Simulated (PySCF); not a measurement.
# C5H8N2O: a tour of settings

Aim: see how C5H8N2O (`COc1ccn(C)n1`) answers to the choice of functional, basis, grid and SCF options, and what happens with inputs that are wrong on purpose.

The runs use PySCF 2.14.0, with density-fitted response routines of our own; the level of theory stands in each step. All values are computed, except where a source is named. Atoms are numbered from 0 throughout.

### Step 1. Starting geometry

16 atoms, charge 0, multiplicity 1; geometry from: GFN2-xTB.

Bonds of the start (Å): C0–O1 1.41, O1–C2 1.34, C2–C3 1.41, C3–C4 1.37, C4–N5 1.35, N5–C6 1.43, N5–N7 1.34, N7–C2 1.32, C0–H8 1.09, C0–H9 1.09, C0–H10 1.09, C3–H11 1.07, C4–H12 1.07, C6–H13 1.09, C6–H14 1.09, C6–H15 1.09.

### Step 2. J couplings: wB97X/pcSseg-0

Job settings and geometry (Å):

```
{"job": {"kind": "j", "xc": "wB97X", "basis": "pcSseg-0", "scf": {"guess": "atom"}}, "charge": 0, "multiplicity": 1}
C      2.753046     0.561458    -0.004415
O      2.117116    -0.697098    -0.072134
C      0.773619    -0.652184    -0.050462
C     -0.076802    -1.774151    -0.115724
C     -1.340513    -1.237679    -0.060814
N     -1.210871     0.098571     0.033196
C     -2.249181     1.084295     0.098803
N      0.076846     0.468894     0.037978
H      2.455930     1.190103    -0.848015
H      3.822733     0.363776    -0.038050
H      2.491608     1.078574     0.922591
H      0.211488    -2.800420    -0.188546
H     -2.303423    -1.707076    -0.079928
H     -3.001832     0.793606     0.833123
H     -1.795556     2.027817     0.395236
H     -2.731810     1.210460    -0.874250
```

With the program's defaults for keys left out, this is: wB97X/pcSseg-0 indirect spin-spin coupling, non-relativistic, gas phase.

Launch:

```console
> OMP_NUM_THREADS=1 python probes_run.py task.json out
```

The driver reads the jobs from task.json and runs them one after another.

What it wrote:

```text
final grid: 132208 points
cycle   1  E = -378.9591172817  dE =  3.460e+00  |g| = 6.689e-01  |ddm| = 4.245e+00
cycle   2  E = -379.0136952252  dE = -5.458e-02  |g| = 5.129e-01  |ddm| = 1.363e+00
cycle   3  E = -379.0620962670  dE = -4.840e-02  |g| = 7.946e-02  |ddm| = 5.261e-01
cycle   4  E = -379.0634073318  dE = -1.311e-03  |g| = 3.078e-02  |ddm| = 1.106e-01
cycle   5  E = -379.0636264784  dE = -2.191e-04  |g| = 6.806e-03  |ddm| = 4.651e-02
cycle   6  E = -379.0636404717  dE = -1.399e-05  |g| = 2.229e-03  |ddm| = 1.014e-02
cycle   7  E = -379.0636429875  dE = -2.516e-06  |g| = 9.040e-04  |ddm| = 6.293e-03
cycle   8  E = -379.0636433618  dE = -3.743e-07  |g| = 4.566e-04  |ddm| = 1.894e-03
cycle   9  E = -379.0636434627  dE = -1.009e-07  |g| = 5.518e-05  |ddm| = 1.234e-03
cycle  10  E = -379.0636434650  dE = -2.285e-09  |g| = 2.892e-05  |ddm| = 1.905e-04
cycle  11  E = -379.0636434653  dE = -3.371e-10  |g| = 5.503e-06  |ddm| = 6.225e-05
converged SCF energy = -379.0636434653

Indirect spin-spin couplings (Hz)
  i      j    bonds     total        FC       PSO       DSO        SD
  0 C    1 O    1     15.306    16.898    -1.457    -0.136         -
  0 C    2 C    2     -2.867    -2.563    -0.303    -0.001         -
  0 C    3 C    3      4.410     4.482     0.019    -0.091         -
  0 C    4 C    4      0.775     0.883    -0.028    -0.080         -
  0 C    5 N    4     -0.208    -0.244     0.007     0.024     0.006
  0 C    7 N    3     -6.543    -6.569     0.058    -0.026    -0.005
  0 C    8 H    1    142.761   141.299     0.554     0.908         -
  0 C    9 H    1    149.826   148.375     0.603     0.847         -
  0 C   10 H    1    142.895   141.434     0.554     0.907         -
  0 C   11 H    4     -0.408    -0.179     0.119    -0.349         -
  0 C   12 H    5      0.268     0.485     0.114    -0.332         -
  0 C   15 H    6     -0.154    -0.051     0.061    -0.164         -
  1 O    2 C    1     22.526    18.877     3.849    -0.199         -
  1 O    3 C    2    -24.657   -25.443     0.788    -0.002         -
  1 O    4 C    3     -1.693    -1.803     0.064     0.045         -
  1 O    5 N    3      1.220     1.619    -0.592    -0.019     0.211
  1 O    6 C    4      0.526     0.453     0.031     0.041         -
  1 O    7 N    2      2.989     3.619    -1.288    -0.000     0.658
  1 O    8 H    2     -1.782    -1.225    -0.636     0.079         -
  1 O    9 H    2    -13.121   -12.388    -0.768     0.034         -
  1 O   10 H    2     -1.810    -1.252    -0.638     0.080         -
  1 O   11 H    3      0.257     0.171     0.089    -0.002         -
  1 O   12 H    4     -0.570    -0.755    -0.027     0.212         -
  1 O   15 H    5     -0.179    -0.279    -0.038     0.138         -
  2 C    3 C    1    135.080   139.958    -5.238     0.359         -
  2 C    4 C    2      3.675     3.695    -0.090     0.071         -
  2 C    5 N    2     -9.410    -8.327    -0.318    -0.032    -0.733
  2 C    6 C    3      7.945     8.068    -0.030    -0.092         -
  2 C    7 N    1    -21.938   -27.266     6.596    -0.152    -1.116
  2 C    8 H    3      1.070     1.244    -0.269     0.095         -
  2 C    9 H    3     10.091    10.560     0.044    -0.514         -
  2 C   10 H    3      0.983     1.166    -0.270     0.088         -
  2 C   11 H    2     -2.571    -1.676    -0.725    -0.170         -
  2 C   12 H    3      8.929     9.412    -0.006    -0.477         -
  2 C   13 H    4      0.566     0.795     0.095    -0.324         -
  2 C   15 H    4      0.255     0.452     0.093    -0.290         -
  3 C    4 C    1    144.576   151.319    -7.027     0.284         -
  3 C    5 N    2     -5.730    -5.125    -0.014    -0.016    -0.576
  3 C    6 C    3      1.421     1.532    -0.008    -0.103         -
  3 C    7 N    2      3.486     2.624     0.344    -0.001     0.518
  3 C    8 H    4     -0.343    -0.156     0.084    -0.271         -
  3 C    9 H    4     -0.608    -0.382     0.106    -0.332         -
  3 C   10 H    4     -0.335    -0.146     0.085    -0.274         -
  3 C   11 H    1    179.951   178.112     0.768     1.072         -
  3 C   12 H    2      3.208     4.431    -0.806    -0.418         -
  3 C   14 H    4      0.322     0.642     0.073    -0.393         -
  4 C    5 N    1    -34.750   -38.394     4.128    -0.141    -0.343
  4 C    6 C    2      5.830     6.227    -0.348    -0.050         -
  4 C    7 N    2     -1.898    -2.127     1.314     0.006    -1.092
  4 C    8 H    5     -0.416    -0.207     0.037    -0.246         -
  4 C   10 H    5     -0.422    -0.212     0.038    -0.248         -
  4 C   11 H    2      3.293     4.602    -0.941    -0.368         -
  4 C   12 H    1    183.664   182.128     0.399     1.137         -
  4 C   13 H    3      1.868     2.092    -0.222    -0.002         -
  4 C   14 H    3      5.253     5.699     0.078    -0.523         -
  4 C   15 H    3      1.017     1.269    -0.120    -0.133         -
  5 N    6 C    1    -42.720   -41.930    -0.118    -0.120    -0.552
  5 N    7 N    1    -11.697    -9.284    -2.356     0.064    -0.120
  5 N    8 H    5     -0.208    -0.242    -0.003     0.053    -0.016
  5 N   10 H    5     -0.193    -0.228    -0.003     0.054    -0.016
  5 N   11 H    3     -5.451    -5.590    -0.063     0.210    -0.007
  5 N   12 H    2     -2.040    -2.725     0.571     0.080     0.033
  5 N   13 H    2      1.747     1.867    -0.089    -0.013    -0.018
  5 N   14 H    2      3.751     3.915    -0.093    -0.030    -0.041
  5 N   15 H    2      2.550     2.660    -0.090    -0.009    -0.012
  6 C    7 N    2    -13.857   -14.060     0.227     0.006    -0.029
  6 C   12 H    3      1.456     1.518    -0.014    -0.048         -
  6 C   13 H    1    136.276   134.441     1.001     0.834         -
  6 C   14 H    1    142.244   140.560     0.838     0.847         -
  6 C   15 H    1    139.097   137.285     0.984     0.828         -
  7 N    8 H    4     -0.935    -0.881     0.075    -0.156     0.027
  7 N    9 H    4     -0.768    -0.934     0.011     0.128     0.028
  7 N   10 H    4     -0.924    -0.871     0.075    -0.156     0.027
  7 N   11 H    3     -0.936    -1.260     0.059     0.231     0.033
  7 N   12 H    3      0.955     0.445     0.248     0.252     0.010
  7 N   13 H    3     -2.489    -2.701     0.066     0.158    -0.012
  7 N   14 H    3     -2.809    -2.852     0.165    -0.116    -0.006
  7 N   15 H    3     -0.129    -0.281     0.065     0.098    -0.012
  8 H    9 H    2     -9.220    -7.833     0.951    -2.338         -
  8 H   10 H    2     -9.307    -8.193     0.839    -1.953         -
  8 H   11 H    5     -0.802    -0.041     0.450    -1.211         -
  8 H   12 H    6     -0.635     0.051     0.427    -1.113         -
  8 H   13 H    7     -0.404     0.055     0.303    -0.762         -
  9 H   10 H    2     -9.210    -7.824     0.952    -2.338         -
  9 H   11 H    5     -0.615     0.033     0.328    -0.976         -
  9 H   12 H    6     -0.620     0.118     0.449    -1.187         -
  9 H   13 H    7     -0.565    -0.005     0.353    -0.913         -
  9 H   14 H    7     -0.413    -0.003     0.246    -0.655         -
  9 H   15 H    7     -0.526    -0.008     0.320    -0.838         -
 10 H   11 H    5     -0.807    -0.042     0.452    -1.217         -
 10 H   12 H    6     -0.638     0.050     0.429    -1.117         -
 10 H   13 H    7     -0.264     0.044     0.181    -0.489         -
 10 H   14 H    7      0.189     0.007    -0.159     0.340         -
 10 H   15 H    7     -0.291     0.094     0.248    -0.633         -
 11 H   12 H    3      1.545     2.278     0.324    -1.057         -
 11 H   13 H    5     -0.895    -0.175     0.476    -1.196         -
 11 H   14 H    5     -0.786     0.162     0.607    -1.555         -
 11 H   15 H    5     -1.035    -0.278     0.492    -1.249         -
 12 H   13 H    4      0.265    -0.058    -0.400     0.723         -
 12 H   14 H    4     -0.983     0.132     0.693    -1.808         -
 12 H   15 H    4     -0.442    -0.322    -0.067    -0.052         -
 13 H   14 H    2    -11.022    -9.659     0.950    -2.313         -
 13 H   15 H    2     -9.744    -8.474     1.018    -2.289         -
 14 H   15 H    2    -11.061    -9.764     0.960    -2.257         -
```

Run time: 12 s. Hardware: 1 thread of AMD EPYC 9R14, shared host; peak memory 0.57 GiB.

This basis has no tight s functions, so the Fermi-contact terms are rough.

Couplings of 1 Hz or more, nine at most for each number of bonds, with means over like pairs (isotopes 13C, 1H, 15N, 17O):

```
   pair  bonds  J (Hz)  Fermi contact (Hz)  dihedral (°)
 C4–H12      1   183.7               182.1             –
 C3–H11      1   180.0               178.1             –
  C0–H8      1   145.2               143.7             –
  C3–C4      1   144.6               151.3             –
 C6–H13      1   139.2               137.4             –
  C2–C3      1   135.1               140.0             –
  N5–C6      1   -42.7               -41.9             –
  C4–N5      1   -34.8               -38.4             –
  O1–C2      1    22.5                18.9             –
  O1–C3      2   -24.7               -25.4             –
  C6–N7      2   -13.9               -14.1             –
H13–H14      2   -10.6                -9.3             –
  C2–N5      2    -9.4                -8.3             –
  H8–H9      2    -9.2                -7.9             –
  C4–C6      2     5.8                 6.2             –
  C3–N5      2    -5.7                -5.1             –
  O1–H8      2    -5.6                -5.0             –
  C2–C4      2     3.7                 3.7             –
 C2–H12      3     8.9                 9.4           180
  C2–C6      3     7.9                 8.1          -179
  C0–N7      3    -6.5                -6.6            -1
 N5–H11      3    -5.5                -5.6           180
  C0–C3      3     4.4                 4.5           180
  C2–H8      3     4.0                 4.3             –
 C4–H13      3     2.7                 3.0             –
 N7–H13      3    -1.8                -1.9             –
  O1–C4      3    -1.7                -1.8           180
```

The spin-dipole term was solved for some atoms only; pairs without it lack that part.

The response was solved for the nuclei of C, H, N alone, so couplings that need other nuclei can be missing.

Quadrupole couplings from the field gradients of the same density:

```
atom  isotope  eQq/h (MHz)     η
  O1      17O        -12.8  0.77
  N7      14N        4.766  0.88
  N5      14N       -4.659  0.33
```

[end of part 1 of 2]
